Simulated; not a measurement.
**F on a two-dimensional sheet of InP of the honeycomb type: a line through a two-coordinate scan**

Aim: follow the energy of F on a two-dimensional sheet of InP of the honeycomb type (2 atoms of substrate and one adsorbate in a 1 × 1 cell) along one coordinate, position of F3 along the second surface vector, from above In1, with the other held at position of F3 along the first surface vector, from above In1 = 0.000.

Program: an electronic-structure code. Level of theory: DFT PBE+D3(BJ), scalar-relativistic, plane waves, PAW. These are calculated values, not measurements.

8 further runs of the same task are left out: 8 set aside as unsound or not needed.

**1. The system as given**

Symmetry: P3m1, No. 156, trigonal system. Conventional cell: a = 4.203 Å, b = 4.203 Å, c = 17.604 Å, α = 90.00°, β = 90.00°, γ = 120.00°. Around In (site symmetry 3m) lie 1 F at 2.20 Å and 3 P at 2.48 Å. Around P (site symmetry 3m) lie 3 In at 2.48 Å. Around F (site symmetry 3m) lie 1 In at 2.20 Å.

Coordinates:

```cif
data_structure
_symmetry_space_group_name_H-M 'P3m1'
_symmetry_Int_Tables_number 156
_cell_length_a 4.2028
_cell_length_b 4.2028
_cell_length_c 17.6042
_cell_angle_alpha 90.000
_cell_angle_beta 90.000
_cell_angle_gamma 120.000
_cell_volume 269.29
loop_
_atom_site_label
_atom_site_type_symbol
_atom_site_symmetry_multiplicity
_atom_site_Wyckoff_symbol
_atom_site_fract_x
_atom_site_fract_y
_atom_site_fract_z
_atom_site_occupancy
In1 In 1 b 0.33333 0.66667 0.25586 1
P1 P 1 c 0.66667 0.33333 0.22722 1
F1 F 1 b 0.33333 0.66667 0.38083 1
```

This is the geometry of the first run shown, built on a cell relaxed beforehand with the same method.

**2. The scan**

Atoms count from 1 in the order of the input.

F is moved over the surface cell at a fixed height above a rigid substrate; the origin of the map has the adsorbate above In1; the height is held at 2.20 Å.

First coordinate, position of F3 along the first surface vector, from above In1: 9 values from 0.000 to 0.889, periodic. Second coordinate, position of F3 along the second surface vector, from above In1: 9 values from 0.000 to 0.889, periodic.

Nothing else is relaxed. Points are written as (first, second).

The two vectors of the plane (Å): (4.203, 0.000, 0.000); (-2.101, 3.640, 0.000).

**3. Grid point (0/9, 0/9) of the map's two axes**

The cell repeats along c, and a dipole correction in the vacuum removes the field between the copies.

Contents of input.yaml:

```yaml
crystal:
  lattice:
    - [4.2027850595, 0.0, 0.0]
    - [-2.1013925297, 3.6397186282, 0.0]
    - [0.0, 0.0, 17.6042367969]
  atoms:
    - { symbol: In, position: [0.3333333333, 0.6666666667, 0.2558609526] }
    - { symbol: P, position: [0.6666666667, 0.3333333333, 0.2272180297] }
    - { symbol: F, position: [0.3333333333, 0.6666666667, 0.380830869], spin: 1.0 }
basis:
  ecutwfc: 420
kpoints:
  mp_grid: { grid: [9, 9, 1] }
hamiltonian:
  xc: pbe
  pseudopotentials: { kind: paw, paw: { folder: soft_1 } }
  dispersion: d3bj
scf:
  occupations: { method: gaussian, width: 0.05 }
output:
  forces: true
  eigenvalues: true
  populations: true
magnetization:
  spin_polarized: true
efield:
  axis: 3
  dipole_correction: true
  ramp_width: 0.04
```

The run is started by

```bash
$ dft run input.yaml --threads 1 --pin off --max-ram 3072MiB --backend cpu --events-out ev --progress --plain --runs-dir out
```

Output, cut to the lines that bear on the results:

```text
Warning: RAYON_NUM_THREADS=1 ignored (pool sized by the plan → 1); use --threads N
[...]
Pseudopotentials: kind: paw
Pseudopotential: In, paw, valence charge 13, recommended cutoff 420 eV (normal), <dir>
Pseudopotential: P, paw, valence charge 5, recommended cutoff 420 eV (normal), <dir>
Pseudopotential: F, paw, valence charge 7, recommended cutoff 420 eV (normal), <dir>
Functional definition: PBE
[...]
Crystal: 3 atoms, lattice volume = 269.291 Å³
Basis set: ecut = 420 eV, 5177 PW (Γ), exchange–correlation on 60×60×240 points (8 copies of the dense FFT grid, shifted against one another)
Bands: 17, of which v1, the nominal top of the filled ones, is band 13 counted from 1 (12 counted from 0)
Symmetry: 6 space group operations
k-points: 12 of 81 (time reversal used)
[...]
Starting moments: Σ|m| = 1 μB on 1 of 3 sites
[...]
SCF iter   1: F=—  HF=-7162.181181 eV  |F-HF|=—  |Δ(HF+E_count)|=         —  Δρ=4.12e-2 (↑8.67e-3 ↓4.12e-2)  dr2=7.40e0  dr2_m=1.11e0  M=0.070 μB ∫|m|=0.188 μB  β_m=0.30  ethr=3.10e-3  p=0.000 e·Å  D=1.29e-6 V/Å  ΔV_dip=-0.00 eV  dr2_dipole=9.31e-1  V_vac-E_F(+/−)=7.14/7.14 eV  ⟨swp⟩=9.0  [...]
spin=Collinear: LDOS preconditioning applied to the charge; magnetization (m = ρ↑ − ρ↓) channel mixes plain (no charge-response kernel on spin).
[...]
spin-set hold released at iteration 8 (site moments contracting): the magnetisation degrees of freedom join the quasi-Newton model from the next iteration; the mixer history was flushed
[...]
SCF converged after 17 iterations
Magnetization: 1.0000 μB (13.0000 up, 12.0000 down)
Absolute magnetization: 1.0988 μB (∫|ρ↑−ρ↓|, with the PAW one-centre terms)
Spin contamination: 0.0053 ħ² per cell (⟨S²⟩ above its minimum at these occupations)
Per-site moments (μB) at R_I (Å): [(0.0022182434340550696, 0.9075000003276886), (0.4018794147552825, 1.0223057914122662), (0.21550224568508958, 0.9075000003276886)]
Free energy (F): -7160.531712 eV
[...]
E sigma→0 (E₀):  -7160.531539 eV
Entropy (-TS):   -0.000347 eV (-0.116 meV/atom)
Fermi energy:    -4.704661 eV
Dipole field:    D = -0.284122 V/Å  (p = -0.422830 e·Å, saw-weighted, corrected)
Work function:   Φ+ = 9.9066 eV   Φ− = 4.9048 eV
Levels:          The Fermi level and band energies are counted from a zero that moves with the ramp; work functions are not
[...]
--- Forces (eV/Å), atoms counted from 1 ---
  atom   1  In     0.00000000     0.00000000     2.66694372
  atom   2  P     -0.00000000     0.00000000    -0.39905427
  atom   3  F     -0.00000000    -0.00000000    -2.26792117
[...]
--- Band table (eV; the first three rows and the last of 24) ---
  k-point 0 ↑: bands = ["-24.4764", "-18.4450", "-18.4450", "-18.3753", "-18.1874", "-18.1874", "-15.1619", "-7.5764", "-5.6870", "-5.5968", "-5.5968", "-5.0206", "-5.0206", "-3.3987", "-0.2959", "0.3966", "0.3966"]
[...]
--- Löwdin populations: 3 sites ---
  site symbol       q [e]    m [muB]
     0     In     12.3232    -0.0371
     1      P      5.1498     0.8102
     2      F      7.4193     0.2288
  spilling = 0.004307 (of n_electrons = 25.000000)
```

It took 23 s on 1 thread of Arm Neoverse V1, shared host; peak memory 0.46 GiB.

This gives work function 9.91 eV (top face), 4.90 eV (bottom face); gap on the mesh 0.06 eV, too small against the smearing to count; dipole along +c -0.423 e·Å per cell.

**4. Point (0/9, 2/9) of the map's two axes**

input.yaml: that of step 3 with these lines changed.

```diff
@@ -8,3 +8,3 @@
     - { symbol: P, position: [0.6666666667, 0.3333333333, 0.2272180297] }
-    - { symbol: F, position: [0.3333333333, 0.6666666667, 0.380830869], spin: 1.0 }
+    - { symbol: F, position: [0.3333333333, 0.8888888889, 0.380830869], spin: 1.0 }
 basis:
```

The run is started by

```bash
$ dft run input.yaml --threads 1 --pin off --max-ram 3072MiB --backend cpu --events-out ev --progress --plain --runs-dir out
```

Output, cut to the lines that bear on the results:

```text
Warning: RAYON_NUM_THREADS=1 ignored (pool sized by the plan → 1); use --threads N
[...]
[... 5 set-up lines as earlier in the session ...]
[...]
Crystal: 3 atoms, lattice volume = 269.291 Å³
Basis set: ecut = 420 eV, 5177 PW (Γ), exchange–correlation on 60×60×240 points (8 copies of the dense FFT grid, shifted against one another)
Bands: 17, of which v1, the nominal top of the filled ones, is band 13 counted from 1 (12 counted from 0)
Symmetry: 1 space group operations
k-points: 41 of 81 (time reversal used)
[...]
Starting moments: Σ|m| = 1 μB on 1 of 3 sites
[...]
E sigma→0 (E₀):  -7160.245246 eV
Entropy (-TS):   -0.000000 eV (-0.000 meV/atom)
Fermi energy:    -4.636412 eV
Dipole field:    D = -0.263106 V/Å  (p = -0.391554 e·Å, saw-weighted, corrected)
Work function:   Φ+ = 9.6676 eV   Φ− = 5.0358 eV
Levels:          The Fermi level and band energies are counted from a zero that moves with the ramp; work functions are not
[...]
--- Forces (eV/Å), atoms counted from 1 ---
  atom   1  In    -0.32651565     0.43737144     2.46542434
  atom   2  P     -0.06036770     0.00439073    -0.18974751
  atom   3  F      0.38688373    -0.44176859    -2.27570493
[...]
--- Band table (eV; the first three rows and the last of 82) ---
  k-point 0 ↑: bands = ["-24.4553", "-18.5214", "-18.5149", "-18.4974", "-18.3069", "-18.2839", "-15.0691", "-7.3880", "-5.7671", "-5.6330", "-5.3974", "-5.0799", "-4.9737", "-3.4581", "-0.1084", "0.3598", "0.4365"]
[...]
--- Löwdin populations: 3 sites ---
  site symbol       q [e]    m [muB]
     0     In     12.3364    -0.0319
     1      P      5.1651     0.7028
     2      F      7.3941     0.3296
  spilling = 0.004173 (of n_electrons = 25.000000)
```

Wall time 83 s (1 thread of Arm Neoverse V1, shared host); peak memory 0.63 GiB.

This gives gap on the mesh 0.32 eV (a mesh can miss band crossings, so it may be none); dipole along +c -0.392 e·Å per cell.

**5. The run at (0/9, 4/9) of the map's two axes**

input.yaml: that of step 4 with these lines changed.

```diff
@@ -8,3 +8,3 @@
     - { symbol: P, position: [0.6666666667, 0.3333333333, 0.2272180297] }
-    - { symbol: F, position: [0.3333333333, 0.8888888889, 0.380830869], spin: 1.0 }
+    - { symbol: F, position: [0.3333333333, 1.1111111111, 0.380830869], spin: 1.0 }
 basis:
```

The run is started by

```bash
$ dft run input.yaml --threads 1 --pin off --max-ram 3072MiB --backend cpu --events-out ev --progress --plain --runs-dir out
```

Output, cut to the lines that bear on the results:

```text
Warning: RAYON_NUM_THREADS=1 ignored (pool sized by the plan → 1); use --threads N
[...]
[... 5 set-up lines as earlier in the session ...]
[...]
Crystal: 3 atoms, lattice volume = 269.291 Å³
Basis set: ecut = 420 eV, 5177 PW (Γ), exchange–correlation on 60×60×240 points (8 copies of the dense FFT grid, shifted against one another)
Bands: 17, of which v1, the nominal top of the filled ones, is band 13 counted from 1 (12 counted from 0)
[... 1 set-up line as earlier in the session ...]
k-points: 41 of 81 (time reversal used)
[...]
Starting moments: Σ|m| = 1 μB on 1 of 3 sites
[...]
Free energy (F): -7159.777116 eV
[...]
E sigma→0 (E₀):  -7159.777116 eV
Fermi energy:    -4.487025 eV
Dipole field:    D = -0.241459 V/Å  (p = -0.359338 e·Å, saw-weighted, corrected)
Work function:   Φ+ = 9.3383 eV   Φ− = 5.0876 eV
Levels:          The Fermi level and band energies are counted from a zero that moves with the ramp; work functions are not
[...]
--- Forces (eV/Å), atoms counted from 1 ---
  atom   1  In    -0.17343539     0.14107132     1.57041814
  atom   2  P     -0.07680429    -0.01700088     0.08958484
  atom   3  F      0.25024245    -0.12405699    -1.66002844
[...]
--- Band table (eV; the first three rows and the last of 82) ---
  k-point 0 ↑: bands = ["-24.4330", "-18.6449", "-18.5675", "-18.5555", "-18.4271", "-18.4135", "-14.9315", "-7.1662", "-5.7442", "-5.6149", "-5.3253", "-4.9512", "-4.8819", "-3.5278", "0.0923", "0.4437", "0.4901"]
[...]
--- Löwdin populations: 3 sites ---
  site symbol       q [e]    m [muB]
     0     In     12.3499    -0.0125
     1      P      5.1821     0.5401
     2      F      7.3677     0.4709
  spilling = 0.004012 (of n_electrons = 25.000000)
```

Wall time 81 s (1 thread of Arm Neoverse V1, shared host); peak memory 0.63 GiB.

This gives gap on the mesh 0.37 eV (a mesh can miss band crossings, so it may be none); dipole along +c -0.359 e·Å per cell.

**6. Point (0/9, 6/9) of the map's two axes**

input.yaml: that of step 5 with these lines changed.

```diff
@@ -8,3 +8,3 @@
     - { symbol: P, position: [0.6666666667, 0.3333333333, 0.2272180297] }
-    - { symbol: F, position: [0.3333333333, 1.1111111111, 0.380830869], spin: 1.0 }
+    - { symbol: F, position: [0.3333333333, 1.3333333333, 0.380830869], spin: 1.0 }
 basis:
@@ -23,2 +23,6 @@
   populations: true
+  write_density: true
+  write_potential: true
+  elf: true
+  volumetric_format: npy
 magnetization:
```

The run is started by

```bash
$ dft run input.yaml --threads 1 --pin off --max-ram 3072MiB --backend cpu --events-out ev --progress --plain --runs-dir out
```

Output, cut to the lines that bear on the results:

```text
Warning: RAYON_NUM_THREADS=1 ignored (pool sized by the plan → 1); use --threads N
[...]
[... 5 set-up lines as earlier in the session ...]
[...]
Crystal: 3 atoms, lattice volume = 269.291 Å³
Basis set: ecut = 420 eV, 5177 PW (Γ), exchange–correlation on 60×60×240 points (8 copies of the dense FFT grid, shifted against one another)
Bands: 17, of which v1, the nominal top of the filled ones, is band 13 counted from 1 (12 counted from 0)
[... 1 set-up line as earlier in the session ...]
k-points: 41 of 81 (time reversal used)
[...]
Starting moments: Σ|m| = 1 μB on 1 of 3 sites
[...]
WARN: The output density's exchange-correlation potential varies sharply where the density is thin. Do not read a vacuum level from v_tot or v_xc, or from such a field of the output density. On a cell that repeats whose density bears no net charge and no dipole along the vacuum's axis use [...]
Per-site moments (μB) at R_I (Å): [(0.003375300286706948, 1.0223057913179436), (0.31139683412203717, 1.0223057913179436), (0.3994014181632378, 1.0758740398565987)]
Free energy (F): -7159.969844 eV
[...]
E sigma→0 (E₀):  -7159.969844 eV
Fermi energy:    -4.570876 eV
Dipole field:    D = -0.249634 V/Å  (p = -0.371505 e·Å, saw-weighted, corrected)
Work function:   Φ+ = 9.4904 eV   Φ− = 5.0957 eV
Levels:          The Fermi level and band energies are counted from a zero that moves with the ramp; work functions are not
[...]
--- Forces (eV/Å), atoms counted from 1 ---
  atom   1  In     0.18334569    -0.48340202     1.96421131
  atom   2  P     -0.04049895    -0.06679431    -0.01737266
  atom   3  F     -0.14285413     0.55019864    -1.94685216
[...]
--- Band table (eV; the first three rows and the last of 82) ---
  k-point 0 ↑: bands = ["-24.4394", "-18.5968", "-18.5550", "-18.5324", "-18.3851", "-18.3617", "-14.9873", "-7.2426", "-5.7782", "-5.6188", "-5.3368", "-5.0174", "-4.9218", "-3.5039", "0.0149", "0.4067", "0.4489"]
[...]
--- Löwdin populations: 3 sites ---
  site symbol       q [e]    m [muB]
     0     In     12.3457    -0.0228
     1      P      5.1753     0.6085
     2      F      7.3772     0.4135
  spilling = 0.004072 (of n_electrons = 25.000000)
```

Run time: 82 s. Hardware: 1 thread of Arm Neoverse V1, shared host; peak memory 0.63 GiB.

From the log: gap on the mesh 0.43 eV (a mesh can miss band crossings, so it may be none); dipole along +c -0.372 e·Å per cell.

Site by site:

| atom | moment in the atom's sphere (μB) | Löwdin electrons |
| --- | --- | --- |
| In1 | 0.00 | 12.35 |
| P2 | 0.31 | 5.18 |
| F3 | 0.40 | 7.38 |

Density in a lattice plane of the grid's cell (edges 4.20 and 17.60 Å, at 0.333 of the third edge), which holds P and F.

Ten even steps from '0' (0.00 e/Å³) to '9' (6.77 e/Å³):
```
000000
000000
000000
000000
000000
000000
000000
000000
000000
000000
000000
019100
003000
000000
000000
000000
000000
000000
000000
000000
```
Columns run along the first of these edges and rows up along the second, over one cell in 6 and 20 even steps from the bottom left corner. Atoms in the plane (fractional): P at (0.67, 0.23), F at (0.33, 0.38).

ELF in the same plane.

Ten even steps from '0' (0.00) to '9' (0.86):
```
000000
000000
000000
000000
000000
000000
000000
000000
000000
000000
013200
188920
078600
211366
525919
516959
203898
000343
000000
000000
```
Columns run along the first of these edges and rows up along the second, over one cell in 6 and 20 even steps from the bottom left corner. Atoms in the plane (fractional): P at (0.67, 0.23), F at (0.33, 0.38).

Both are smooth fields of the valence electrons: close to the nuclei they are not physical.

Spin density (up less down) in a lattice plane of the grid's cell (edges 4.20 and 17.60 Å, at 0.333 of the third edge), which holds P and F.

Ten even steps from ' ' (-0.01 e/Å³) to '@' (0.79 e/Å³):
```
            
            
            
            
            
            
            
            
            
            
            
  ..@@      
    ==      
            
        ..  
        ::..
            
            
            
            
```
Columns run along the first of these edges and rows up along the second, over one cell in 6 and 20 even steps from the bottom left corner. Atoms in the plane (fractional): P at (0.67, 0.23), F at (0.33, 0.38).

Maxima of ELF outside the ion cores: 0.91 beside P, off the lines to its neighbours, 1.0 Å from P; 0.90 on the P–In line, 0.9 Å from P; 0.85 beside F, off the lines to its neighbours, 0.6 Å from F.

**7. Point (0/9, 8/9) of the map's two axes**

input.yaml: that of step 6 with these lines changed.

```diff
@@ -8,3 +8,3 @@
     - { symbol: P, position: [0.6666666667, 0.3333333333, 0.2272180297] }
-    - { symbol: F, position: [0.3333333333, 1.3333333333, 0.380830869], spin: 1.0 }
+    - { symbol: F, position: [0.3333333333, 1.5555555556, 0.380830869], spin: 1.0 }
 basis:
@@ -23,6 +23,2 @@
   populations: true
-  write_density: true
-  write_potential: true
-  elf: true
-  volumetric_format: npy
 magnetization:
```

The run is started by

```bash
$ dft run input.yaml --threads 1 --pin off --max-ram 3072MiB --backend cpu --events-out ev --progress --plain --runs-dir out
```

Output, cut to the lines that bear on the results:

```text
Warning: RAYON_NUM_THREADS=1 ignored (pool sized by the plan → 1); use --threads N
[...]
[... 5 set-up lines as earlier in the session ...]
[...]
Crystal: 3 atoms, lattice volume = 269.291 Å³
Basis set: ecut = 420 eV, 5177 PW (Γ), exchange–correlation on 60×60×240 points (8 copies of the dense FFT grid, shifted against one another)
Bands: 17, of which v1, the nominal top of the filled ones, is band 13 counted from 1 (12 counted from 0)
[... 1 set-up line as earlier in the session ...]
k-points: 41 of 81 (time reversal used)
[...]
Starting moments: Σ|m| = 1 μB on 1 of 3 sites
[...]
E sigma→0 (E₀):  -7160.460348 eV
Entropy (-TS):   -0.000012 eV (-0.004 meV/atom)
Fermi energy:    -4.670376 eV
Dipole field:    D = -0.276973 V/Å  (p = -0.412190 e·Å, saw-weighted, corrected)
Work function:   Φ+ = 9.8155 eV   Φ− = 4.9396 eV
Levels:          The Fermi level and band energies are counted from a zero that moves with the ramp; work functions are not
[...]
--- Forces (eV/Å), atoms counted from 1 ---
  atom   1  In     0.11884050    -0.26657537     2.67162928
  atom   2  P     -0.00200015    -0.02930933    -0.34280114
  atom   3  F     -0.11683970     0.29588272    -2.32885316
[...]
--- Band table (eV; the first three rows and the last of 82) ---
  k-point 0 ↑: bands = ["-24.4757", "-18.4780", "-18.4658", "-18.4238", "-18.2286", "-18.2176", "-15.1398", "-7.5249", "-5.7078", "-5.6509", "-5.5057", "-5.0745", "-5.0065", "-3.4166", "-0.2322", "0.3564", "0.4212"]
[...]
--- Löwdin populations: 3 sites ---
  site symbol       q [e]    m [muB]
     0     In     12.3271    -0.0363
     1      P      5.1547     0.7801
     2      F      7.4114     0.2577
  spilling = 0.004270 (of n_electrons = 25.000000)
```

Run time: 79 s. Hardware: 1 thread of Arm Neoverse V1, shared host; peak memory 0.63 GiB.

Read from this run: gap on the mesh 0.19 eV (a mesh can miss band crossings, so it may be none); dipole along +c -0.412 e·Å per cell.

**8. The line in numbers**

```
position of F3 along the second surface vector, from above In1  step  energy (eV)  slope (eV per unit fraction)  band gap on the k-mesh (eV)  dipole moment (e·Å)
                                                         0.000     3         0.00                          0.00                         0.06               −0.423
                                                         0.111     –         0.07                          1.32                         0.19               −0.412
                                                         0.222     4         0.29                          2.42                         0.32               −0.392
                                                         0.333     –         0.56                          2.30                         0.43               −0.371
                                                         0.444     5         0.75                          0.98                         0.37               −0.359
                                                         0.556     –         0.75                         −0.98                         0.37               −0.359
                                                         0.667     6         0.56                         −2.30                         0.43               −0.371
                                                         0.778     –         0.29                         −2.42                         0.32               −0.392
                                                         0.889     7         0.07                         −1.32                         0.19               −0.412
```

Energies count from the lowest point of the line. Rows without a step come from runs not printed here or follow by symmetry. Slopes come from the forces (and the stress, where the cell changes), not from differences of energies.

The lowest point of the line is at 0.000. The highest point computed, at 0.444, lies 0.75 eV above the lowest. This is one cut through a surface in two coordinates; it holds the lowest point sampled, which need not be a minimum. The host is rigid and the atom is kept to this plane, so wells and barriers of the map are not those of diffusion. The gap on the mesh closes on part of the grid.

Spin-orbit coupling is left out, though the cell holds In; it can move the gap.
